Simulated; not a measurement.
# MgH2: how the settings move a single-point run

Question: which choices in the input matter for MgH2? The cell is built on a prototype (fluorite) and needn't be the phase found in nature.

Program: an electronic-structure code. Level of theory: reference: DFT, PBEsol, plane waves, PAW. These are calculated values, not measurements.

2 further runs of the same task are left out: 2 that didn't finish.

### Step 1. Starting point

It takes space group Fm-3m (No. 225, cubic). The conventional cell has a = 4.730 Å, b = 4.730 Å, c = 4.730 Å, α = 90.00°, β = 90.00°, γ = 90.00°. Around Mg (site symmetry m-3m) lie 8 H at 2.05 Å. H (site symmetry -43m) has 4 Mg at 2.05 Å as nearest neighbours.

Coordinates:

```cif
data_structure
_symmetry_space_group_name_H-M 'P 1'
_symmetry_Int_Tables_number 1
_cell_length_a 3.3446
_cell_length_b 3.3446
_cell_length_c 3.3446
_cell_angle_alpha 60.000
_cell_angle_beta 60.000
_cell_angle_gamma 60.000
_cell_volume 26.45
loop_
_atom_site_label
_atom_site_type_symbol
_atom_site_fract_x
_atom_site_fract_y
_atom_site_fract_z
_atom_site_occupancy
Mg1 Mg 0.00000 0.00000 0.00000 1
H1 H 0.25000 0.25000 0.25000 1
H2 H 0.75000 0.75000 0.75000 1
```

### Step 2. Reference

Input file input.yaml:

```yaml
crystal:
  lattice:
    - [0.0, 2.364961328, 2.364961328]
    - [2.364961328, 0.0, 2.364961328]
    - [2.364961328, 2.364961328, 0.0]
  atoms:
    - { symbol: Mg, position: [0.0, 0.0, 0.0] }
    - { symbol: H, position: [0.25, 0.25, 0.25] }
    - { symbol: H, position: [0.75, 0.75, 0.75] }
kpoints:
  mp_grid: { grid: [6, 6, 6] }
hamiltonian:
  xc: pbesol
scf:
  occupations: { method: fermi_dirac, width: 0.02 }
  n_extra_bands: 4
output:
  forces: true
  stress: true
  eigenvalues: true
```

The run is started by

```sh
> dft run input.yaml --threads 4 --pin off --max-ram 3686MiB --backend cpu --events-out ev --progress --plain --runs-dir out
```

The main lines of its log:

```text
[...]
Basis set: ecut = 420 eV, 531 PW (Γ), exchange–correlation on 48×48×48 points (8 copies of the dense FFT grid, shifted against one another)
[...]
k-points: 16 of 216
[...]
SCF iter   1: F=—  HF=-1943.612819 eV  |F-HF|=—  |Δ(HF+E_count)|=         —  Δρ=3.19e-3  dr2=1.57e-3  ethr=1.77e-3  ⟨swp⟩=6.0  Hψ=1050  notcnv=0
preconditioner: auto → none  [insulator: Δε(μ)=0.229 eV  Ē_g=11.533 eV  σ=0.020 eV  W_gap=0.78  n_scr=8 (ndim 8)  ℏωp=14.4 eV  f_vac=0.000  D(μ)=0.74/eV (n_scr^D=0)  ε∞_Penn≈2.6]
SCF iter   2: F=—  HF=-1943.612077 eV  |F-HF|=—  |Δ(HF+E_count)|=   7.42e-4  Δρ=1.27e-3  dr2=2.47e-4  ethr=1.31e-5  ⟨swp⟩=2.8  Hψ=431  notcnv=0  defer=1
[...]
SCF iter   5: F=-1943.611974 eV  HF=-1943.611974 eV  |F-HF|=1.34e-9  |Δ(HF+E_count)|=   1.67e-7  Δρ=4.69e-6  dr2=1.66e-9  ethr=1.47e-9  ⟨swp⟩=2.1  Hψ=234  notcnv=0  defer=1
SCF iter   6: F=-1943.611974 eV  HF=-1943.611974 eV  |F-HF|=2.96e-12  |Δ(HF+E_count)|=  4.71e-11  Δρ=1.90e-7  dr2=4.47e-12  ethr=1.39e-11  ⟨swp⟩=1.8  Hψ=506  notcnv=0
[...]
SCF converged after 6 iterations
Free energy (F): -1943.611974 eV
[...]
E sigma→0 (E₀):  -1943.611492 eV
[...]
Fermi energy:    5.808329 eV
[...]
  P = ⅓ Tr σ = 0.1225 GPa (1.225 kbar)
[...]
```

Run time: 0.5 s. Hardware: 4 threads of Arm Neoverse N1, shared host; peak memory 0.25 GiB.

### Step 3. Changing settings: xc_grid 1

Edit input.yaml of step 2 so:

```diff
@@ -20 +20,3 @@
   eigenvalues: true
+basis:
+  xc_grid: 1
```

The run is started by

```sh
> dft run input.yaml --threads 4 --pin off --max-ram 3686MiB --backend cpu --events-out ev --progress --plain --runs-dir out
```

What it wrote (excerpt; [...] marks lines left out):

```text
Warning: RAYON_NUM_THREADS=4 ignored (pool sized by the plan → 4); use --threads N
scf.n_extra_bands = 4 over 6 filled bands (N_el = 12.0): the run solves 10 bands
[...]
Pseudopotentials: kind: paw
Pseudopotential: Mg, paw, valence charge 10, recommended cutoff 420 eV (normal), Mg.paw
Pseudopotential: H, paw, valence charge 1, recommended cutoff 420 eV (normal), H.paw
Functional definition: PBEsol
[...]
Crystal: 3 atoms, lattice volume = 26.455 Å³
Basis set: ecut = 420 eV, 531 PW (Γ)
Bands: 10, of which v1, the nominal top of the filled ones, is band 6 counted from 1 (5 counted from 0)
Symmetry: 48 space group operations
Space group: Fm-3m (ITA 225), of the structure as read, at distance tolerance 3.0e-5 Å
k-points: 16 of 216
[...]
SCF iter   1: F=—  HF=-1943.612820 eV  |F-HF|=—  |Δ(HF+E_count)|=         —  Δρ=3.19e-3  dr2=1.57e-3  ethr=1.77e-3  ⟨swp⟩=6.0  Hψ=1050  notcnv=0
[...]
SCF iter   6: F=-1943.611989 eV  HF=-1943.611989 eV  |F-HF|=4.09e-12  |Δ(HF+E_count)|=  1.91e-11  Δρ=2.02e-7  dr2=5.06e-12  ethr=1.33e-11  ⟨swp⟩=1.8  Hψ=506  notcnv=0
[...]
SCF converged after 6 iterations
Free energy (F): -1943.611989 eV
[...]
E sigma→0 (E₀):  -1943.611508 eV
Entropy (-TS):   -0.000963 eV (-0.321 meV/atom)
Fermi energy:    5.808307 eV
[...]
--- Forces (eV/Å), atoms counted from 1 ---
  atom   1  Mg     0.00000000    -0.00000000    -0.00000000
  atom   2  H     -0.00000000     0.00000000     0.00000000
  atom   3  H     -0.00000000    -0.00000000    -0.00000000
[...]
--- Stress (GPa, compression-positive) ---
        0.123610      -0.000000       0.000000
        0.000000       0.123610       0.000000
        0.000000      -0.000000       0.123610
  P = ⅓ Tr σ = 0.1236 GPa (1.236 kbar)
--- Band table (eV; the first three rows and the last of 16) ---
  k-point 0: bands = ["-70.2365", "-37.1699", "-37.1699", "-37.1699", "-4.2819", "6.9635", "15.1438", "15.1438", "15.1438", "17.7784"]
[...]
```

Run time: 0.49 s. Hardware: 4 threads of Arm Neoverse N1, shared host; peak memory 0.24 GiB.

Changing the numerical grids leaves the energy as it was (0.0 meV/atom).

### Step 4. The same system, input altered

Edit input.yaml of step 2 so:

```diff
@@ -14,3 +14,3 @@
 scf:
-  occupations: { method: fermi_dirac, width: 0.02 }
+  occupations: { method: fixed }
   n_extra_bands: 4
```

The run is started by

```sh
> dft run input.yaml --threads 4 --pin off --max-ram 3686MiB --backend cpu --events-out ev --progress --plain --runs-dir out
```

What it wrote (excerpt; [...] marks lines left out):

```text
Warning: RAYON_NUM_THREADS=4 ignored (pool sized by the plan → 4); use --threads N
scf.n_extra_bands = 4 over 6 filled bands (N_el = 12.0): the run solves 10 bands
[...]
[... 4 set-up lines as earlier in the session ...]
[...]
Crystal: 3 atoms, lattice volume = 26.455 Å³
Basis set: ecut = 420 eV, 531 PW (Γ), exchange–correlation on 48×48×48 points (8 copies of the dense FFT grid, shifted against one another)
Bands: 10, of which v1, the nominal top of the filled ones, is band 6 counted from 1 (5 counted from 0)
[... 2 set-up lines as earlier in the session ...]
k-points: 16 of 216
[...]
SCF iter   1: F=—  HF=-1943.587992 eV  |F-HF|=—  |Δ(HF+E_count)|=         —  Δρ=2.70e-3  dr2=1.61e-3  ethr=1.77e-3  ⟨swp⟩=4.2  Hψ=907  notcnv=0  defer=21
[...]
SCF iter   6: F=-1943.586628 eV  HF=-1943.586628 eV  |F-HF|=4.25e-11  |Δ(HF+E_count)|=   3.88e-8  Δρ=5.24e-7  dr2=5.40e-11  ethr=2.31e-10  ⟨swp⟩=5.0  Hψ=812  notcnv=0
[...]
SCF converged after 6 iterations
Free energy (F): -1943.586628 eV
[...]
E sigma→0 (E₀):  -1943.586628 eV
Fermi energy:    7.010054 eV
[...]
--- Forces (eV/Å), atoms counted from 1 ---
  atom   1  Mg     0.00000000     0.00000000     0.00000000
  atom   2  H      0.00000000    -0.00000000    -0.00000000
  atom   3  H      0.00000000     0.00000000    -0.00000000
[...]
--- Stress (GPa, compression-positive) ---
        0.435557       0.000000       0.000000
        0.000000       0.435557       0.000000
       -0.000000      -0.000000       0.435557
  P = ⅓ Tr σ = 0.4356 GPa (4.356 kbar)
--- Band table (eV; the first three rows and the last of 16) ---
  k-point 0: bands = ["-70.2608", "-37.1938", "-37.1938", "-37.1938", "-4.2586", "7.0101", "15.1580", "15.1580", "15.1580", "17.7866"]
[...]
```

It took 0.55 s on 4 threads of Arm Neoverse N1, shared host; peak memory 0.24 GiB.

### Step 5. A look at that input

The run converged and reported no error, with warnings (band overlap at count, metallic iterate). That alone doesn't make the input a sound one.

In the input, scf.occupations.method is fixed; scf.occupations.width is missing. What could go wrong: fixed occupations where they can't hold. The run converged, but that does not make its result sound.

The way back: set scf.occupations.method to fermi_dirac and scf.occupations.width to 0.02.

Changing the smearing moves the energy by +8.3 meV/atom (σ→0 values), and the pressure goes from 0.1 to 0.4 GPa.

### Step 6. Changing settings: eigensolver.kind dense

Edit input.yaml of step 2 so:

```diff
@@ -16,2 +16,3 @@
   n_extra_bands: 4
+  eigensolver: { kind: dense }
 output:
```

The run is started by

```sh
> dft run input.yaml --threads 4 --pin off --max-ram 3686MiB --backend cpu --events-out ev --progress --plain --runs-dir out
```

What it wrote (excerpt; [...] marks lines left out):

```text
Warning: RAYON_NUM_THREADS=4 ignored (pool sized by the plan → 4); use --threads N
scf.n_extra_bands = 4 over 6 filled bands (N_el = 12.0): the run solves 10 bands
[...]
[... 4 set-up lines as earlier in the session ...]
[...]
Crystal: 3 atoms, lattice volume = 26.455 Å³
Basis set: ecut = 420 eV, 531 PW (Γ), exchange–correlation on 48×48×48 points (8 copies of the dense FFT grid, shifted against one another)
Bands: 10, of which v1, the nominal top of the filled ones, is band 6 counted from 1 (5 counted from 0)
[... 2 set-up lines as earlier in the session ...]
k-points: 16 of 216
[...]
Eigensolver: Dense (16 Hₖ)
[...]
SCF iter   1: F=—  HF=-1943.613108 eV  |F-HF|=—  |Δ(HF+E_count)|=         —  Δρ=3.35e-3  dr2=1.66e-3  ethr=1.00e-1
[...]
SCF iter   6: F=-1943.611974 eV  HF=-1943.611974 eV  |F-HF|=2.27e-13  |Δ(HF+E_count)|=  2.88e-10  Δρ=5.71e-8  dr2=3.07e-13  ethr=1.00e-12
[...]
SCF converged after 6 iterations
Free energy (F): -1943.611974 eV
[...]
E sigma→0 (E₀):  -1943.611492 eV
Entropy (-TS):   -0.000963 eV (-0.321 meV/atom)
Fermi energy:    5.808330 eV
[...]
--- Forces (eV/Å), atoms counted from 1 ---
  atom   1  Mg    -0.00000000     0.00000000     0.00000000
  atom   2  H      0.00000000     0.00000000    -0.00000000
  atom   3  H     -0.00000000     0.00000000     0.00000000
[...]
--- Stress (GPa, compression-positive) ---
        0.122485       0.000000       0.000000
       -0.000000       0.122485      -0.000000
       -0.000000      -0.000000       0.122485
  P = ⅓ Tr σ = 0.1225 GPa (1.225 kbar)
--- Band table (eV; the first three rows and the last of 16) ---
  k-point 0: bands = ["-70.2365", "-37.1699", "-37.1699", "-37.1699", "-4.2819", "6.9635", "15.1438", "15.1438", "15.1438", "17.7783"]
[...]
```

Wall time 6.9 s (4 threads of Arm Neoverse N1, shared host); peak memory 0.37 GiB.

Energy and cycle count are those of the reference, so the change (solver) left the result and the number of cycles as they were.

### Step 7. Changed: n_extra_bands 24

Edit input.yaml of step 2 so:

```diff
@@ -15,3 +15,3 @@
   occupations: { method: fermi_dirac, width: 0.02 }
-  n_extra_bands: 4
+  n_extra_bands: 24
 output:
```

The run is started by

```sh
> dft run input.yaml --threads 4 --pin off --max-ram 3686MiB --backend cpu --events-out ev --progress --plain --runs-dir out
```

What it wrote (excerpt; [...] marks lines left out):

```text
Warning: RAYON_NUM_THREADS=4 ignored (pool sized by the plan → 4); use --threads N
scf.n_extra_bands = 24 over 6 filled bands (N_el = 12.0): the run solves 30 bands
[...]
[... 4 set-up lines as earlier in the session ...]
[...]
Crystal: 3 atoms, lattice volume = 26.455 Å³
Basis set: ecut = 420 eV, 531 PW (Γ), exchange–correlation on 48×48×48 points (8 copies of the dense FFT grid, shifted against one another)
Bands: 30, of which v1, the nominal top of the filled ones, is band 6 counted from 1 (5 counted from 0)
[... 2 set-up lines as earlier in the session ...]
k-points: 16 of 216
[...]
SCF iter   1: F=—  HF=-1943.612852 eV  |F-HF|=—  |Δ(HF+E_count)|=         —  Δρ=3.27e-3  dr2=1.61e-3  ethr=1.77e-3  ⟨swp⟩=5.9  Hψ=2010  notcnv=0  defer=213
[...]
SCF iter   6: F=-1943.611974 eV  HF=-1943.611974 eV  |F-HF|=9.78e-12  |Δ(HF+E_count)|=  5.78e-10  Δρ=2.49e-7  dr2=4.27e-12  ethr=2.73e-12  ⟨swp⟩=7.9  Hψ=2677  notcnv=0
[...]
SCF converged after 6 iterations
Free energy (F): -1943.611974 eV
[...]
E sigma→0 (E₀):  -1943.611492 eV
Entropy (-TS):   -0.000963 eV (-0.321 meV/atom)
Fermi energy:    5.808331 eV
[...]
--- Forces (eV/Å), atoms counted from 1 ---
  atom   1  Mg     0.00000000    -0.00000000     0.00000000
  atom   2  H      0.00000000     0.00000000    -0.00000000
  atom   3  H     -0.00000000     0.00000000    -0.00000000
[...]
--- Stress (GPa, compression-positive) ---
        0.122483      -0.000000      -0.000000
        0.000000       0.122483       0.000000
        0.000000      -0.000000       0.122483
  P = ⅓ Tr σ = 0.1225 GPa (1.225 kbar)
--- Band table (eV; the first three rows and the last of 16) ---
[...]
```

It took 0.62 s on 4 threads of Arm Neoverse N1, shared host; peak memory 0.25 GiB.

Energy and cycle count are those of the reference, so the change (band count) left the result and the number of cycles as they were.

### Step 8. The same system, input altered

Edit input.yaml of step 2 so:

```diff
@@ -15,3 +15,3 @@
   occupations: { method: fermi_dirac, width: 0.02 }
-  n_extra_bands: 4
+  n_extra_bands: 0
 output:
```

The run is started by

```sh
> dft run input.yaml --threads 4 --pin off --max-ram 3686MiB --backend cpu --events-out ev --progress --plain --runs-dir out
```

What it wrote:

```text
Error: inconsistent input (scf.n_extra_bands, scf.occupations.method): n_bands = 6 leaves no empty band above the 6 bands per channel that the deck's 12 electrons occupy, and the occupations search for the Fermi level (a smearing at a finite width, or tetrahedra): a level found among occupied bands alone can fill a metal as an insulator; raise scf.n_extra_bands until at least 7 bands are solved (omitted, it auto-derives to 10) (see scf.n_extra_bands in the input reference)
```

It took 0.1 s on 4 threads of Arm Neoverse N1, shared host; peak memory 0.072 GiB.

### Step 9. Diagnosis

The program refused the input before any cycle. The line that matters: «inconsistent input (scf.n_extra_bands, scf.occupations.method): n_bands = 6 leaves no empty band above the 6 bands per channel that the deck's 12 electrons occupy ...»

The suspect setting: scf.n_extra_bands is 0. The band count leaves no room above the highest filled state.

Fix: set scf.n_extra_bands to 4.

### Step 10. Changed: mp_grid.grid [2, 2, 2]

Edit input.yaml of step 2 so:

```diff
@@ -10,3 +10,3 @@
 kpoints:
-  mp_grid: { grid: [6, 6, 6] }
+  mp_grid: { grid: [2, 2, 2] }
 hamiltonian:
```

The run is started by

```sh
> dft run input.yaml --threads 4 --pin off --max-ram 3686MiB --backend cpu --events-out ev --progress --plain --runs-dir out
```

What it wrote (excerpt; [...] marks lines left out):

```text
Warning: RAYON_NUM_THREADS=4 ignored (pool sized by the plan → 4); use --threads N
scf.n_extra_bands = 4 over 6 filled bands (N_el = 12.0): the run solves 10 bands
[...]
[... 4 set-up lines as earlier in the session ...]
[...]
Crystal: 3 atoms, lattice volume = 26.455 Å³
Basis set: ecut = 420 eV, 531 PW (Γ), exchange–correlation on 48×48×48 points (8 copies of the dense FFT grid, shifted against one another)
Bands: 10, of which v1, the nominal top of the filled ones, is band 6 counted from 1 (5 counted from 0)
[... 2 set-up lines as earlier in the session ...]
k-points: 3 of 8
[...]
SCF iter   1: F=—  HF=-1943.899825 eV  |F-HF|=—  |Δ(HF+E_count)|=         —  Δρ=1.82e-2  dr2=7.33e-2  ethr=1.77e-3  ⟨swp⟩=6.0  Hψ=196  notcnv=0
[...]
SCF iter   6: F=-1943.877124 eV  HF=-1943.877124 eV  |F-HF|=1.65e-10  |Δ(HF+E_count)|=   3.79e-8  Δρ=1.52e-6  dr2=1.83e-10  ethr=4.16e-10  ⟨swp⟩=3.3  Hψ=123  notcnv=0
[...]
SCF converged after 6 iterations
Free energy (F): -1943.877124 eV
[...]
E sigma→0 (E₀):  -1943.872350 eV
Entropy (-TS):   -0.009548 eV (-3.183 meV/atom)
Fermi energy:    5.217052 eV
[...]
--- Forces (eV/Å), atoms counted from 1 ---
  atom   1  Mg     0.00000000    -0.00000000    -0.00000000
  atom   2  H      0.00000000    -0.00000000     0.00000000
  atom   3  H      0.00000000    -0.00000000     0.00000000
[...]
--- Stress (GPa, compression-positive) ---
       -2.499366       0.000000       0.000000
        0.000000      -2.499366      -0.000000
        0.000000      -0.000000      -2.499366
  P = ⅓ Tr σ = -2.4994 GPa (-24.994 kbar)
--- Band table (eV) ---
  k-point 0: bands = ["-70.0790", "-37.0156", "-37.0156", "-37.0156", "-4.4403", "6.6369", "15.0456", "15.0456", "15.0456", "17.7288"]
[...]
```

Wall time 0.46 s (4 threads of Arm Neoverse N1, shared host); peak memory 0.24 GiB.

Changing the k-point mesh moves the energy by -88.4 meV/atom, and the pressure goes from 0.1 to -2.5 GPa. Sampling errors of the energy have no fixed sign.

### Step 11. All runs together

| run | ending | energy change | pressure (GPa) | gap (eV) | force (eV/Å) | cycles | time |
| --- | --- | --- | --- | --- | --- | --- | --- |
| reference | converged | 0 | 0.1 | 0.00 | 0.00 | 6 | 0.5 s |
| 1: xc_grid 1 | converged | 0.0 meV/atom | 0.1 | 0.00 | 0.00 | 6 | 0.49 s |
| 2: occupations.method fixed, width left out | converged | +8.3 meV/atom (σ→0) | 0.4 | 0.00 | 0.00 | 6 | 0.55 s |
| 3: eigensolver.kind dense | converged | 0.0 meV/atom | 0.1 | 0.00 | 0.00 | 6 | 6.9 s |
| 4: n_extra_bands 24 | converged | 0.0 meV/atom | 0.1 | 0.00 | 0.00 | 6 | 0.62 s |
| 5: n_extra_bands 0 | refused | - | - | - | - | - | 0.1 s |
| 6: mp_grid.grid [2, 2, 2] | converged | -88.4 meV/atom | -2.5 | 0.00 | 0.00 | 6 | 0.46 s |

Residual by cycle in the longest SCF loop of each run; runs are numbered as in the table. The quantity is the density residual dr2, in eV.

```
cycle  reference    run 1    run 2    run 3    run 4    run 6
    1    0.00157  0.00157  0.00161  0.00166  0.00161   0.0733
    2     2.5e-4   2.5e-4   1.8e-4   2.3e-4   2.4e-4   0.0106
    3     3.2e-6   3.2e-6   6.2e-6   6.2e-6   4.2e-6   2.4e-5
    4     1.8e-7   1.7e-7   3.7e-7   3.0e-8   2.7e-8   2.0e-6
    5     1.7e-9   1.6e-9   2.8e-8  1.0e-10  3.3e-10   5.0e-8
    6    4.5e-12  5.1e-12  5.4e-11  3.1e-13  4.3e-12  1.8e-10
```

Run 2 forced a fixed filling on bands that overlap, as the log warns, so it is not on the ground state. Of the variants the dearest is «eigensolver.kind dense» (6.9 s), the cheapest «mp_grid.grid [2, 2, 2]» (0.46 s), on a shared host. 1 of the 6 altered inputs did not end normally.
